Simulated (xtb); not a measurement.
**GFN1-xTB run of C3H7GeN (SMILES N=C/C=[CH]\[GeH3])**

Aim: the electronic atomisation energy of C3H7GeN at GFN1-xTB, from 5 runs. 

Program for the calculation: xtb 6.7.1.

8 further runs of the same task are left out: 8 set aside as unsound or not needed.

### Step 1. The molecule

The species is C3H7GeN (12 atoms), meant as a singlet with charge 0. As SMILES, `N=C/C=[CH]\[GeH3]`. Geometry: a GFN2-xTB relaxation, a rough one for these elements and not checked as a minimum. This is one conformer, not always the lowest.

Bond lengths: N1–C2 1.260 Å, C2–C3 1.453 Å, C3–C4 1.334 Å, C4–Ge5 1.950 Å, N1–H6 1.021 Å, C2–H7 1.091 Å, C3–H8 1.087 Å, C4–H9 1.084 Å, Ge5–H10 1.493 Å, Ge5–H11 1.493 Å, Ge5–H12 1.492 Å. Some angles: N1–C2–C3 128.1°, C2–C3–C4 123.0°, C3–C4–Ge5 126.2°, N1–C2–H7 116.5°, C3–C2–H7 115.4°, C2–N1–H6 114.6°, C2–C3–H8 116.1°, C4–C3–H8 121.0°, C3–C4–H9 118.0°, Ge5–C4–H9 115.8°.

### Step 2. Energy and gradient at GFN1-xTB

File mol.xyz:

```xyz
12

N     -2.712030     0.375130     0.154890
C     -1.460910     0.280280     0.043470
C     -0.605850    -0.821600     0.451880
C      0.718250    -0.811800     0.289810
Ge     1.770110     0.626590    -0.503330
H     -3.162080    -0.432920     0.587230
H     -0.947270     1.125760    -0.417450
H     -1.107120    -1.671710     0.906900
H      1.279050    -1.676640     0.625550
H      3.205150     0.214800    -0.478300
H      1.639950     1.902970     0.259580
H      1.382750     0.889140    -1.920240
```

The run is started by

```bash
$ xtb mol.xyz --grad --gfn 1 > mol.out
```

The program printed:

```text
* xtb version 6.7.1
[...]
          :  # basis functions                  40          :
[...]
          :  # electrons                        28          :
[...]
          :  Hamiltonian                  GFN1-xTB          :
[...]
          :  net charge                          0          :
          :  unpaired electrons                  0          :
[...]
   *** convergence criteria satisfied after 12 iterations ***
[...]
         ::                     SUMMARY                     ::
         :::::::::::::::::::::::::::::::::::::::::::::::::::::
         :: total energy             -14.908689412216 Eh    ::
         :: gradient norm              0.022151716632 Eh/a0 ::
         :: HOMO-LUMO gap              2.973623520225 eV    ::
         ::.................................................::
         :: SCC energy               -15.114481629425 Eh    ::
         :: -> electrostatic           0.034324964489 Eh    ::
         :: repulsion energy           0.210062554005 Eh    ::
         :: dispersion energy         -0.004270336796 Eh    ::
         :: halogen bond corr.         0.000000000000 Eh    ::
         :: add. restraining           0.000000000000 Eh    ::
         :: total charge               0.000000000000 e     ::
         :::::::::::::::::::::::::::::::::::::::::::::::::::::
[...]
        14        2.0000           -0.4364520             -11.8765 (HOMO)
        15                         -0.3271733              -8.9028 (LUMO)
[...]
          | TOTAL ENERGY              -14.908689412216 Eh   |
          | GRADIENT NORM               0.022151716632 Eh/α |
          | HOMO-LUMO GAP               2.973623520225 eV   |
           -------------------------------------------------
[...]
```

Standard error:

```text
normal termination of xtb
```

It took 0.046 s on 1 thread of Arm Neoverse N1, shared host.

### Step 3. The C atom: a single-point energy at GFN1-xTB

File detailed.inp:

```
$chrg 0
$spin 2
$end
```

File geom.xyz:

```xyz
1

C      0.00000000     0.00000000     0.00000000
```

Run the same way, it converges to -1.73932 Eh (log not shown).

### Step 4. The Ge atom: a single-point energy at GFN1-xTB

File coord:

```
$coord
      0.000000000000      0.000000000000      0.000000000000  ge
$end
```

The run is started by

```bash
$ xtb coord -u 2 --gfn1 --sp --json --parallel 1 > out.txt 2> xtb.err
```

The program printed:

```text
* xtb version 6.7.1
[...]
          :  # basis functions                  10          :
[...]
          :  # electrons                         4          :
[...]
          :  Hamiltonian                  GFN1-xTB          :
[...]
          :  net charge                          0          :
          :  unpaired electrons                  2          :
[...]
   *** convergence criteria satisfied after 3 iterations ***
[...]
         ::                     SUMMARY                     ::
         :::::::::::::::::::::::::::::::::::::::::::::::::::::
         :: total energy              -1.515451321862 Eh    ::
         :: gradient norm              0.000000000000 Eh/a0 ::
         :: HOMO-LUMO gap              0.000000000000 eV    ::
         ::.................................................::
         :: SCC energy                -1.515451321862 Eh    ::
         :: -> electrostatic           0.000000000000 Eh    ::
         :: repulsion energy           0.000000000000 Eh    ::
         :: dispersion energy          0.000000000000 Eh    ::
         :: halogen bond corr.         0.000000000000 Eh    ::
         :: add. restraining           0.000000000000 Eh    ::
         :: total charge               0.000000000000 e     ::
         :::::::::::::::::::::::::::::::::::::::::::::::::::::
[...]
         3        0.6667           -0.2953101              -8.0358 (HOMO)
         4        0.6667           -0.2953101              -8.0358 (LUMO)
[...]
          | TOTAL ENERGY               -1.515451321862 Eh   |
          | GRADIENT NORM               0.000000000000 Eh/α |
          | HOMO-LUMO GAP               0.000000000000 eV   |
           -------------------------------------------------
[...]
```

Standard error:

```text
normal termination of xtb
```

Run time: 0.022 s. Hardware: 1 thread of Arm Neoverse N1, shared host.

### Step 5. The H atom: the energy at GFN1-xTB

File start.xyz:

```xyz
1

H      0.000000     0.000000     0.000000
```

Run the same way, it converges to -0.40143 Eh (log not shown).

### Step 6. The N atom: a single-point energy at GFN1-xTB

File in.coord:

```
$coord angs
     0.0000000     0.0000000     0.0000000  N
$end
```

Run the same way, it converges to -2.89526 Eh (log not shown).

### Step 7. Summary of results

At GFN1-xTB:

```
                            quantity          value
              molecule: total energy   -14.90869 Eh
             molecule: dipole moment         2.97 D
               molecule: HOMO energy      -11.88 eV
               molecule: LUMO energy       -8.90 eV
             molecule: HOMO–LUMO gap        2.97 eV
         molecule: dispersion energy  -11.21 kJ/mol
  molecule: largest force on an atom     0.657 eV/Å
                C atom: total energy    -1.73932 Eh
               C atom: dipole moment         0.00 D
 C atom: HOMO energy (partly filled)      -10.05 eV
                 C atom: LUMO energy      -10.05 eV
               Ge atom: total energy    -1.51545 Eh
              Ge atom: dipole moment         0.00 D
Ge atom: HOMO energy (partly filled)       -8.04 eV
                Ge atom: LUMO energy       -8.04 eV
                H atom: total energy    -0.40143 Eh
               H atom: dipole moment         0.00 D
 H atom: HOMO energy (partly filled)      -10.92 eV
                N atom: total energy    -2.89526 Eh
               N atom: dipole moment         0.00 D
 N atom: HOMO energy (partly filled)      -12.89 eV
       electronic atomisation energy      67.212 eV
```

What this shows: The method runs without spin polarisation, so open shells lack the exchange term that lowers high spin: such energies come out too high. The largest force (molecule) is 0.66 eV/Å: the shape isn't a stationary point for this species at this level. Taking the molecule apart into free atoms costs 67.21 eV (1550 kcal/mol), before zero-point energy and without spin-orbit coupling. Tight-binding and semi-empirical models aren't fitted to free atoms, so this value can be far from the true one.
